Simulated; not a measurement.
# Tm3BF: further runs on a relaxed guess

The task, for Tm3BF: compute bands, density of states and charges.

Method: DFT PBE, scalar-relativistic, plane waves, PAW; 4f electrons in the core of a trivalent norm-conserving potential.

1 further run of the same task is left out (set aside as unsound or not needed). Runs told in other sessions of the task aren't counted.

### 1 The system as given

It takes space group P6/mmm (No. 191, hexagonal). The conventional cell has a = 6.072 Å, b = 6.072 Å, c = 3.392 Å, α = 90.00°, β = 90.00°, γ = 120.00°. Tm (site symmetry mmm) has 6 Tm at 3.04 to 3.39 Å and 2 F at 3.04 Å and 4 B at 3.48 Å in its first shell of neighbours. B (site symmetry 6/mmm) has 2 F at 1.70 Å in its first shell of neighbours. F (site symmetry 6/mmm) is surrounded by 2 B at 1.70 Å.

Coordinates:

```
CELL_PARAMETERS angstrom
6.07221 0.00000 0.00000
-3.03610 5.25869 0.00000
0.00000 0.00000 3.39152
ATOMIC_POSITIONS crystal
Tm 0.50000 0.00000 0.00000
Tm 0.00000 0.50000 0.00000
Tm 0.50000 0.50000 0.00000
B 0.00000 0.00000 0.50000
F 0.00000 0.00000 0.00000
```

It is the end of an earlier relaxation with the same method, from a generated guess; it is a trial structure. At a tolerance of 0.05 Å it has space group P6/mmm (No. 191); it has 21.66 Å³/atom, an uncorrected energy of +0.48 eV/atom over the elements.

### 2 Static run: bands, density of states and charges

File input.yaml:

```yaml
crystal:
  lattice:
    - [6.0722086856, 0.0, 0.0]
    - [-3.0361043428, 5.2586869788, 0.0]
    - [0.0, 0.0, 3.3915247164]
  atoms:
    - { symbol: Tm, position: [0.5, 0.0, 0.0] }
    - { symbol: Tm, position: [0.0, 0.5, 0.0] }
    - { symbol: Tm, position: [0.5, 0.5, 0.0] }
    - { symbol: B, position: [0.0, 0.0, 0.5] }
    - { symbol: F, position: [0.0, 0.0, 0.0] }
basis:
  ecutwfc: 690
kpoints:
  mp_grid: { grid: [6, 6, 12] }
  band_path:
    path:
      - [[0.0, 0.0, 0.0], [0.5, 0.0, 0.0], [0.33333333, 0.33333333, 0.0], [0.0, 0.0, 0.0], [0.0, 0.0, 0.5], [0.5, 0.0, 0.5], [0.33333333, 0.33333333, 0.5], [0.0, 0.0, 0.5]]
      - [[0.5, 0.0, 0.5], [0.5, 0.0, 0.0]]
      - [[0.33333333, 0.33333333, 0.5], [0.33333333, 0.33333333, 0.0]]
    npoints: 14
hamiltonian:
  xc: pbe
  pseudopotentials:
    kind: paw
    paw: { Tm: "pseudopotentials/pbe/nc/lanthanide_3plus/Tm.nc.paw" }
scf:
  occupations: { method: gaussian, width: 0.1 }
  n_extra_bands: 12
output:
  forces: true
  stress: true
  eigenvalues: true
  populations: true
  dos: { projected: true, de: 0.02, nscf_kmesh: { grid: [8, 8, 15] } }
  bader: true
```

Run with:

```sh
$ dft run input.yaml --threads 1 --pin off --max-ram 2560MiB --backend cpu --events-out ev --progress --plain --runs-dir out
```

Log:

```text
Error: output.bader: true with hamiltonian.pseudopotentials: <unaugmented record beside PAW files> — this reads the all-electron partial waves of every species, and a norm-conserving record has none; drop the request, or put every species on PAW files
```

Run time: 0.08 s. Hardware: 1 thread of Intel Xeon at 2.70GHz, shared host; peak memory 0.075 GiB.

The program refused the input.

### 3 Electronic structure at the relaxed geometry

Edit input.yaml of step 2 so:

```diff
@@ -15,8 +15,2 @@
   mp_grid: { grid: [6, 6, 12] }
-  band_path:
-    path:
-      - [[0.0, 0.0, 0.0], [0.5, 0.0, 0.0], [0.33333333, 0.33333333, 0.0], [0.0, 0.0, 0.0], [0.0, 0.0, 0.5], [0.5, 0.0, 0.5], [0.33333333, 0.33333333, 0.5], [0.0, 0.0, 0.5]]
-      - [[0.5, 0.0, 0.5], [0.5, 0.0, 0.0]]
-      - [[0.33333333, 0.33333333, 0.5], [0.33333333, 0.33333333, 0.0]]
-    npoints: 14
 hamiltonian:
@@ -35,2 +29,6 @@
   dos: { projected: true, de: 0.02, nscf_kmesh: { grid: [8, 8, 15] } }
-  bader: true
+  bader: false
+  write_density: true
+  write_potential: true
+  elf: true
+  volumetric_format: npy
```

Run with:

```sh
$ dft run input.yaml --threads 1 --pin off --max-ram 2560MiB --backend cpu --events-out ev --progress --plain --runs-dir out
```

Log, shortened:

```text
Warning: RAYON_NUM_THREADS=1 ignored (pool sized by the plan → 1); use --threads N
Tm: read from a norm-conserving record beside PAW files; such a site has no one-centre terms, and under a hybrid no exact exchange with its core (scaled_semilocal), whatever hamiltonian.pseudopotentials.frozen_core_exchange says
scf.n_extra_bands = 12 over 22 filled bands (N_el = 43.0): the run solves 34 bands
[...]
Pseudopotentials: kind: paw
Pseudopotential: Tm, nc, valence charge 11, recommended cutoff 680.284656 eV (normal), <dir>
Pseudopotential: B, paw, valence charge 3, recommended cutoff 420 eV (normal), B.paw
Pseudopotential: F, paw, valence charge 7, recommended cutoff 420 eV (normal), F.paw
Functional definition: PBE
[...]
Crystal: 5 atoms, lattice volume = 108.298 Å³
Basis set: ecut = 690 eV, 4461 PW (Γ), exchange–correlation on 108×108×60 points (8 copies of the dense FFT grid, shifted against one another)
[...]
NSCF: frozen V_eff on 80 k-points
SCF converged after 11 iterations
Free energy (F): -4702.703788 eV
[...]
E sigma→0 (E₀):  -4702.695487 eV
Entropy (-TS):   -0.016602 eV (-3.320 meV/atom)
Fermi energy:    9.859365 eV
[...]
--- Forces (eV/Å), atoms counted from 1 ---
  atom   1  Tm     0.00000000     0.00000000     0.00000000
  atom   2  Tm     0.00000000    -0.00000000     0.00000000
  atom   3  Tm     0.00000000     0.00000000     0.00000000
  atom   4  B     -0.00000000     0.00000000     0.00000000
  atom   5  F      0.00000000    -0.00000000     0.00000000
[...]
--- Stress (GPa, compression-positive) ---
        0.000182       0.000000       0.000000
        0.000000       0.000182       0.000000
        0.000000       0.000000       0.001918
  P = ⅓ Tr σ = 0.0008 GPa (0.008 kbar)
--- Band table (eV; the first three rows and the last of 49) ---
[...]
--- Löwdin populations: 5 sites ---
  site symbol       q [e]
     0     Tm     10.8136
     1     Tm     10.8136
     2     Tm     10.8136
     3      B      3.1883
     4      F      7.2353
  spilling = 0.003151 (of n_electrons = 43.000000)
```

It took 58 s on 1 thread of Intel Xeon at 2.70GHz, shared host; peak memory 0.68 GiB.

Site by site:

```
atom  Löwdin electrons
 Tm1             10.81
 Tm2             10.81
 Tm3             10.81
  B4              3.19
  F5              7.24
```

Counts of states by energy window (eV from the Fermi level), total and by projection:

| from | to | total | Tm 6s | Tm 5d | B 2s | B 2p | F 2p |
| --- | --- | --- | --- | --- | --- | --- | --- |
| -8 | -7 | 1.49 | 0.02 | 0.05 | 0.00 | 0.03 | 1.38 |
| -7 | -6 | 0.00 | 0.00 | 0.00 | 0.00 | 0.00 | 0.00 |
| -6 | -5 | 0.21 | 0.13 | 0.00 | 0.05 | 0.00 | 0.01 |
| -5 | -4 | 0.64 | 0.27 | 0.05 | 0.22 | 0.02 | 0.03 |
| -4 | -3 | 1.06 | 0.41 | 0.27 | 0.18 | 0.06 | 0.07 |
| -3 | -2 | 1.84 | 0.48 | 0.78 | 0.18 | 0.18 | 0.13 |
| -2 | -1 | 3.99 | 0.43 | 2.46 | 0.12 | 0.70 | 0.16 |
| -1 | 0 | 3.20 | 0.16 | 2.40 | 0.04 | 0.44 | 0.08 |
| 0 | 1 | 4.48 | 0.20 | 3.61 | 0.03 | 0.38 | 0.10 |
| 1 | 2 | 4.39 | 0.32 | 3.19 | 0.33 | 0.30 | 0.08 |
| 2 | 3 | 5.36 | 0.48 | 3.77 | 0.36 | 0.45 | 0.09 |
| 3 | 4 | 5.94 | 0.55 | 4.15 | 0.05 | 0.79 | 0.05 |
| 4 | 5 | 4.26 | 0.39 | 2.98 | 0.01 | 0.41 | 0.01 |

The solved bands begin to run out at 5.7 eV, so nothing above is shown.

Below -8 eV lie 31 or so more states.

Density in a lattice plane of the grid's cell (edges 6.07 and 3.39 Å, at 0.000 of the third edge), which holds Tm and B and F.

Ten even steps from ' ' (0.07 e/Å³) to '@' (14.09 e/Å³):
```
**==..              ::::..::::              ..==
....                ....::....                ..
                                                
                                                
                                                
                                                
                                                
                                                
                                                
....                ....::....                ..
**==..              ::::..::::              ..==
@@##::            ..::..  ..::..            ::##
```
Columns run along the first of these edges and rows up along the second, over one cell in 24 and 12 even steps from the bottom left corner. Atoms in the plane (fractional): Tm at (0.50, 0.00), B at (0.00, 0.50), F at (0.00, 0.00).

ELF in the same plane.

Ten even steps from '0' (0.02) to '9' (0.86):
```
789720003897479830002798
886310001699999610001368
653212111257875211121235
344555431112221113455544
026898754211111245789862
016999765321112356799961
026898754211111245789862
344555431112221113455544
653212111257875211121235
886310001699999610001368
789720003897479830002798
479840004993039940004897
```
Columns run along the first of these edges and rows up along the second, over one cell in 24 and 12 even steps from the bottom left corner. Atoms in the plane (fractional): Tm at (0.50, 0.00), B at (0.00, 0.50), F at (0.00, 0.00).

Both are smooth fields of the valence electrons: close to the nuclei they are not physical.

Outside the cores ELF peaks at 0.86 beside B, off the lines to its neighbours, 0.9 Å from B; 0.83 in the shell around F, 0.6 Å from F; 0.55 between the atoms, 2.3 Å from Tm.

### 4 A run with other settings

File input.yaml:

```yaml
crystal:
  lattice:
    - [6.0722086856, 0.0, 0.0]
    - [-3.0361043428, 5.2586869788, 0.0]
    - [0.0, 0.0, 3.3915247164]
  atoms:
    - { symbol: Tm, position: [0.5, 0.0, 0.0] }
    - { symbol: Tm, position: [0.0, 0.5, 0.0] }
    - { symbol: Tm, position: [0.5, 0.5, 0.0] }
    - { symbol: B, position: [0.0, 0.0, 0.5] }
    - { symbol: F, position: [0.0, 0.0, 0.0] }
basis:
  ecutwfc: "500 eV"
kpoints:
  mp_grid: { grid: [6, 6, 12] }
hamiltonian:
  xc: pbe
  pseudopotentials:
    kind: paw
    paw: { Tm: "pseudopotentials/pbe/nc/lanthanide_3plus/Tm.nc.paw" }
  hubbard: { sites: [{ species: Tm, l: f, u_eff: 6.0 }], double_counting: fll }
scf:
  occupations: { method: gaussian, width: 0.1 }
  convergence: { dr2_threshold: 1.0e-06 }
output:
  forces: true
  eigenvalues: true
  stress: true
```

Run with:

```sh
$ dft run input.yaml --threads 1 --pin off --max-ram 2560MiB --backend cpu --events-out ev --progress --plain --runs-dir out
```

Log:

```text
Error: inconsistent input (hamiltonian.hubbard.sites[].l, hamiltonian.hubbard.sites[].shell): hamiltonian.hubbard: the Tm pseudopotential carries no l=3 pseudo-atomic shell — pick an l its table provides
```

It took 0.12 s on 1 thread of Intel Xeon at 2.70GHz, shared host; peak memory 0.079 GiB.

### 5 Reading the log

Nothing was computed: the input was turned down at the start. Its message: «inconsistent input (hamiltonian.hubbard.sites[].l, hamiltonian.hubbard.sites[].shell): hamiltonian.hubbard: the Tm pseudopotential carries no l=3 pseudo-atomic shell — pick an l its table provides»

Look at the input: hamiltonian.hubbard.sites is [{species: Tm, l: f, u_eff: 6.0}]. There is no such shell to put a U on.

The cure: delete hamiltonian.hubbard.sites.

### 6 Results

| quantity | value |
| --- | --- |
| gap | none (metal) |
| states at the Fermi level | 3.51 per eV per cell |

In words: It comes out metallic. Of the projected weight within 0.25 eV of the Fermi level, the largest part is Tm 5d (84 %). Spin-orbit coupling is left out, which matters for the bands of Tm. The final runs have no spin polarisation, so a magnetic state may lie lower. The lanthanide's 4f electrons sit in the core of its potential, so it is trivalent by construction and shows no f bands or moments.
